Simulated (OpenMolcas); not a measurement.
# Tb³⁺ among point charges: CASSCF levels and susceptibility

Aim: the splitting of the states of Tb³⁺ in the field of 6 point charges, its lowest levels with spin-orbit coupling and its magnetic susceptibility.

The numbers are computed with OpenMolcas 26.06 (state-averaged CASSCF, spin-orbit coupling by RASSI with atomic mean-field integrals), except any that are marked as measured or tabulated.

## Step 1: The atom as given

- Species: Tb³⁺ (terbium, Z = 65, 62 electrons)
- Basis: ANO-RCC-VDZP [7s6p4d2f1g], 68 functions
- Scalar Hamiltonian: DKH2, point nucleus
- Inactive shells: 1s 2s 2p 3s 3p 3d 4s 4p 4d 5s 5p
- Active space: 8 electrons in 7 orbitals (4f)
- Some configurations of this space: 4f⁸
- Orbitals: optimised for the highest spin of each parity, averaged over all roots

The outer shells:

4f8
```
4f [↑↓][↑ ][↑ ][↑ ][↑ ][↑ ][↑ ]
```

The ion sits among 6 point charges of -2 e arranged as a trigonal prism (D3h), 2.94 Å from the ion, with a polar angle of 51.6° against the regular 49.1°.

Each step is its own input file, run in one work folder so that later steps find the files of earlier ones. Labels, J, g values, rates, χT and fits are worked out afterwards by a script from the matrices that RASSI stores.

## Step 2: GATEWAY and SEWARD: basis and integrals

File a.inp:

```
&GATEWAY
Coord
1

Tb 0.0 0.0 0.0
Basis=ANO-RCC-VDZP
Group=NoSym
NoMove
AngMom=0.0 0.0 0.0
AMFI
XField
6 Angstrom 0
2.302624 0.000000 1.827984 -2.000000
-1.151312 1.994131 1.827984 -2.000000
-1.151312 -1.994131 1.827984 -2.000000
2.302624 0.000000 -1.827984 -2.000000
-1.151312 1.994131 -1.827984 -2.000000
-1.151312 -1.994131 -1.827984 -2.000000
&SEWARD
```

Command:

```bash
$ OMP_NUM_THREADS=1 MOLCAS_MEM=2252 MOLCAS_PROJECT=a pymolcas a.inp > a.log
```

Output:

```text
Basis set label: TB.ANO-RCC...7S6P4D2F1G.

      Electronic valence basis set:
      ------------------
      Associated Effective Charge  65.000000 au
      Associated Actual Charge     65.000000 au
      Nuclear Model: Point charge

      Shell  nPrim  nBasis  Cartesian Spherical Contaminant
         s      25       7        X
         p      22       6        X
         d      15       4                 X
         f      11       2                 X
         g       4       1                 X
                  Relativistic Douglas-Kroll-Hess integrals:
                    - DKH order of Hamiltonian: 2
                    - DKH order of Properties : 0
                  Atomic mean-field integrals
```

## Step 3: Reference wave functions, septets, 7 roots

File a.inp:

```
&RASSCF
FileOrb=start.orb
Symmetry=1
Spin=7
nActEl=8 0 0
Inactive=27
Ras2=7
CIRoot=7 7 1
SDav=7
CIMx=300
Iter=120 100
PrWF=0.3
OrbListing=Nothing
MaxOrb=0
>>> COPY $Project.JobIph JOB001
```

start.orb holds the contracted functions of the basis, ordered by shell, or the orbitals of the step before.

Output, shortened:

```text
[...]
      Number of active orbitals                  7
[...]
      Spin quantum number                      3.0
[...]
      Active orbitals                            7
[...]
      Number of CSFs                             7
      Number of root(s) required                 7
[...]
      Convergence after 10 iterations
[...]
      Natural orbitals and occupation numbers for root  1
      sym 1:   1.000000   2.000000   1.000000   1.000000   1.000000   1.000000   1.000000
      Natural orbitals and occupation numbers for root  2
      sym 1:   2.000000   1.000000   1.000000   1.000000   1.000000   1.000000   1.000000
      Natural orbitals and occupation numbers for root  3
      sym 1:   1.000000   2.000000   1.000000   1.000000   1.000000   1.000000   1.000000
::    RASSCF root number  1 Total energy: -11703.86297983
::    RASSCF root number  2 Total energy: -11703.86297062
::    RASSCF root number  3 Total energy: -11703.86114925
::    RASSCF root number  4 Total energy: -11703.86114925
::    RASSCF root number  5 Total energy: -11703.86093153
::    RASSCF root number  6 Total energy: -11703.86090412
::    RASSCF root number  7 Total energy: -11703.86090412
```

## Step 4: Reference wave functions, quintets, 140 roots

File a.inp:

```
&RASSCF
FileOrb=start.orb
Symmetry=1
Spin=5
nActEl=8 0 0
Inactive=27
Ras2=7
CIRoot=140 140 1
SDav=140
CIMx=300
Iter=120 100
PrWF=0.3
OrbListing=Nothing
MaxOrb=0
CIOnly
>>> COPY $Project.JobIph JOB002
```

Command:

```bash
$ OMP_NUM_THREADS=1 MOLCAS_MEM=2252 MOLCAS_PROJECT=a pymolcas a.inp > a.log
```

Output, shortened:

```text
[...]
      Number of active orbitals                  7
[...]
      Spin quantum number                      2.0
[...]
      Active orbitals                            7
[...]
      Number of CSFs                           140
      Number of root(s) required               140
[...]
      Natural orbitals and occupation numbers for root  1
      sym 1:   1.226166   1.226075   1.094902   1.074119   1.094909   1.107700   1.176127
      Natural orbitals and occupation numbers for root  2
      sym 1:   1.226166   1.226075   1.094911   1.074119   1.094900   1.176127   1.107700
      Natural orbitals and occupation numbers for root  3
      sym 1:   1.075614   1.091045   1.180271   1.230067   1.216400   1.089022   1.117582
::    RASSCF root number  1 Total energy: -11703.74564988
::    RASSCF root number  2 Total energy: -11703.74564988
::    RASSCF root number  3 Total energy: -11703.74507416
[...]
::    RASSCF root number 27 Total energy: -11703.72216028
::    RASSCF root number 28 Total energy: -11703.72216028
::    RASSCF root number 29 Total energy: -11703.72209880
::    RASSCF root number 30 Total energy: -11703.72209880
```

CIOnly: the orbitals of an earlier block are kept, and only the CI is solved.

## Step 5: CASSCF: triplets, 162 roots

File a.inp:

```
&RASSCF
FileOrb=start.orb
Symmetry=1
Spin=3
nActEl=8 0 0
Inactive=27
Ras2=7
CIRoot=162 162 1
SDav=588
CIMx=300
Iter=120 100
PrWF=0.3
OrbListing=Nothing
MaxOrb=0
CIOnly
>>> COPY $Project.JobIph JOB003
```

Output, shortened:

```text
[...]
      Number of active orbitals                  7
[...]
      Spin quantum number                      1.0
[...]
      Active orbitals                            7
[...]
      Number of CSFs                           588
      Number of root(s) required               162
[...]
      Natural orbitals and occupation numbers for root  1
      sym 1:   1.155245   1.155053   1.134001   1.141517   1.143084   1.132510   1.138589
      Natural orbitals and occupation numbers for root  2
      sym 1:   1.155453   1.154831   1.143107   1.132510   1.133993   1.141515   1.138592
      Natural orbitals and occupation numbers for root  3
      sym 1:   1.144424   1.140723   1.142341   1.145348   1.142341   1.140723   1.144100
::    RASSCF root number  1 Total energy: -11703.64703515
::    RASSCF root number  2 Total energy: -11703.64703515
::    RASSCF root number  3 Total energy: -11703.64695908
[...]
::    RASSCF root number 27 Total energy: -11703.63673700
::    RASSCF root number 28 Total energy: -11703.63673700
::    RASSCF root number 29 Total energy: -11703.63672737
::    RASSCF root number 30 Total energy: -11703.63672737
```

CIOnly: the orbitals of an earlier block are kept, and only the CI is solved.

## Step 6: RASSI: spin-orbit coupling between the states

File a.inp:

```
&RASSI
NrOfJobIphs=2 7 62
1 2 3 4 5 6 7
1 2 3 4 5 6 7 8 9 10 11 12 13 14 15 16 17 18 19 20 21 22 23 24 25 26 27
28 29 30 31 32 33 34 35 36 37 38 39 40 41 42 43 44 45 46 47 48 49 50 51
52 53 54 55 56 57 58 59 60 61 62
IphNames
JOB001
JOB002
EJob
SpinOrbit
DIPRint=1.0
SOCoupling=1000.0
Subsets=2
Property=9
'ANGMOM' 1 'ANGMOM' 2 'ANGMOM' 3 'MLTPL  1' 1 'MLTPL  1' 2 'MLTPL  1' 3
'AMFI' 1 'AMFI' 2 'AMFI' 3
SOProperty=3
'ANGMOM' 1 'ANGMOM' 2 'ANGMOM' 3
```

Command:

```bash
$ OMP_NUM_THREADS=1 MOLCAS_MEM=2252 MOLCAS_PROJECT=a pymolcas a.inp > a.log
```

Output, shortened:

```text
SPIN-FREE ENERGIES:
  (Shifted by EMIN (a.u.) =     -11703.8629798259)
 SF State       Relative EMIN(au)   Rel lowest level(eV)    D:o, cm**(-1)      L_eff
     1             0.0000000000        0.0000000000              0.0000         3.0
     2             0.0000092091        0.0002505930              2.0212         3.0
     3             0.0018305798        0.0498126131            401.7658         3.0
     4             0.0018305798        0.0498126131            401.7658         3.0
     5             0.0020483001        0.0557370839            449.5499         3.0
     6             0.0020757021        0.0564827303            455.5639         3.0
     7             0.0020757021        0.0564827303            455.5639         3.0
     8             0.1173299447        3.1927104446          25750.9464         2.0
     9             0.1173299447        3.1927104446          25750.9464         2.0
    10             0.1179056622        3.2083765137          25877.3017         2.0
[...]
Eigenvalues of complex Hamiltonian:
   -----------------------------------
  (Shifted by EMIN (a.u.) =     -11703.8629798259)
 SO State       Relative EMIN(au)   Rel lowest level(eV)    D:o, cm**(-1)     J-value
     1            -0.0169855595        0.0000000000              0.0000         2.0
     2            -0.0169855595        0.0000000005              0.0000         2.0
     3            -0.0161709845        0.0221657155            178.7786         3.6
     4            -0.0161709845        0.0221657155            178.7786         3.6
     5            -0.0155998323        0.0377075583            304.1320         4.6
     6            -0.0155998323        0.0377075583            304.1320         4.6
     7            -0.0152504663        0.0472142924            380.8089         5.3
     8            -0.0152493160        0.0472455934            381.0614         5.3
     9            -0.0150638693        0.0522918545            421.7623         5.7
    10            -0.0150638693        0.0522918545            421.7623         5.7
    11            -0.0149802490        0.0545672794            440.1148         5.9
[...]
```

These steps took 61 s in all on 1 thread, shared host.

States without spin-orbit coupling:

```tsv
state	degeneracy	E (cm-1)	free-ion L (%)
7A1	1	0	F (100)
7A2	1	2	F (100)
7E	2	402	F (100)
7A2	1	450	F (100)
7E	2	456	F (100)
5E	2	25751	D (100)
5E	2	25877	D (100)
5A1	1	25928	D (100)
quintet	2	29450	L (100)
5E	2	29458	L (100)
5E	2	29482	L (100)
5E	2	29489	L (100)
quintet	2	29527	L (100)
5E	2	29562	L (100)
5E	2	29577	L (100)
5E	2	29586	L (100)
5A1	1	29594	L (100)
5E	2	30720	G (100)
quintet	2	30850	G (100)
5E	2	30906	G (100)
5E	2	30920	G (100)
5A1	1	30921	G (100)
5E	2	35544	H (100)
5A2	1	35576	H (100)
```

With spin-orbit coupling:

| E (cm-1) | Degeneracy | Label | 2S+1 | J | abs mJ (%) | g |
| --- | --- | --- | --- | --- | --- | --- |
| 0.0 | 2 |  | 7 | 6.00 | 6 (100) | 0.00 0.00 17.95 |
| 178.8 | 2 | E | 7 | 5.99 | 5 (100) | 0.00 0.00 14.77 |
| 304.1 | 2 | E | 7 | 5.99 | 4 (100) | 0.00 0.00 11.74 |
| 380.8 | 1 | A2 | 7 | 6.00 | 3 (100) |  |
| 381.1 | 1 | A1 | 7 | 6.00 | 3 (100) |  |
| 421.8 | 2 | E | 7 | 6.00 | 2 (100) | 0.00 0.00 5.89 |
| 440.1 | 2 | E | 7 | 6.00 | 1 (100) | 0.00 0.00 2.96 |
| 445.2 | 1 | A1 | 7 | 6.00 | 0 (100) |  |
| 2217 | 2 | E | 7 | 5.01 | 5 (100) | 0.00 0.00 15.16 |
| 2219 | 2 | E | 7 | 5.00 | 4 (100) | 0.00 0.00 11.88 |
| 2271 | 1 | A2 | 7 | 4.99 | 3 (100) |  |
| 2271 | 1 | A1 | 7 | 4.99 | 3 (100) |  |
| 2341 | 2 | E | 7 | 4.99 | 2 (100) | 0.00 0.00 5.65 |
| 2396 | 2 | E | 7 | 5.00 | 1 (100) | 0.00 0.00 2.79 |
| 2417 | 1 | A2 | 7 | 5.00 | 0 (100) |  |
| 3645 | 1 | A2 | 7 | 4.01 | 3 (100) |  |
| 3645 | 1 | A1 | 7 | 4.01 | 3 (100) |  |
| 3655 | 2 | E | 7 | 3.99 | 2 (100) | 0.00 0.00 5.74 |
| 3700 | 2 | E | 7 | 3.99 | 1 (100) | 0.00 0.00 2.63 |
| 3701 | 2 | E | 7 | 4.01 | 4 (100) | 0.00 0.00 12.29 |
| 3727 | 1 | A1 | 7 | 3.99 | 0 (100) |  |
| 4723 | 1 | A2 | 7 | 2.97 | 0 (100) |  |
| 4741 | 2 | E | 7 | 3.00 | 1 (100) | 0.00 0.00 2.76 |
| 4778 | 2 | E | 7 | 3.02 | 2 (100) | 0.00 0.00 6.23 |

The table of states holds 24 of 39 computed; the rest, higher up, is left out. Labels of spin-orbit levels are those of the rotation subgroup (D3 for D3h). Principal g values are given for doublets only; a zero marks a field direction without first-order Zeeman splitting.

Powder χT (cm³ K/mol): 10.10 at 2 K, 10.15 at 5 K, 10.22 at 10 K, 10.35 at 20 K, 10.75 at 50 K, 11.21 at 100 K, 11.46 at 150 K, 11.59 at 200 K, 11.66 at 250 K, 11.71 at 300 K.

Stevens parameters of the J = 6 multiplet, 445 cm⁻¹ wide (cm⁻¹): B20 = -4.124e+00, B40 = -4.927e-03, B60 = 1.030e-05, B66 = 3.967e-06.

Orbitals of the lowest block (energies include the constant potential of the surroundings):

```tsv
shell	space	energy (hartree)	mean occupation	⟨r²⟩ (bohr²)
1s	inactive	-1916.7528	2.000	0.000598
2s	inactive	-321.5664	2.000	0.00980
2p	inactive	-286.1289	6.000	0.00792
3s	inactive	-72.4949	2.000	0.0650
3p	inactive	-61.2720	6.000	0.0652
3d	inactive	-46.3044	10.000	0.0549
4s	inactive	-14.4835	2.000	0.331
4p	inactive	-10.6725	6.000	0.373
4d	inactive	-5.2488	10.000	0.452
4f	RAS2		8.000	0.816
5s	inactive	-1.0578	2.000	1.98
5p	inactive	-0.0174	6.000	2.61
```

## Step 7: What came out

| quantity | value |
| --- | --- |
| method | CASSCF |
| spin-free ground state | 7A1, 1-fold in its orbital part |
| first state of the same spin within the active space | 7A2 at 2.02 cm⁻¹ |
| lowest level | 2-fold, g = 0.00, 0.00, 17.95 |
| next level | 178.8 cm⁻¹ |
| χT at 300 K | 11.71 cm³ K/mol |
| effective moment at 300 K | 9.68 μB |

What this shows: The spin-free ground state (7A1) comes to 100 % from free-ion F terms and keeps the highest spin of the shell. The quintets, triplets rest on orbitals optimised for another spin in at least one step, which raises them against the optimised states. Not all states of the active space went into the spin-orbit step. High states of lower spin are left out of the spin-orbit mixing, and CASSCF puts spin-flip levels too high. This is an electrostatic model: the charges have no orbitals.
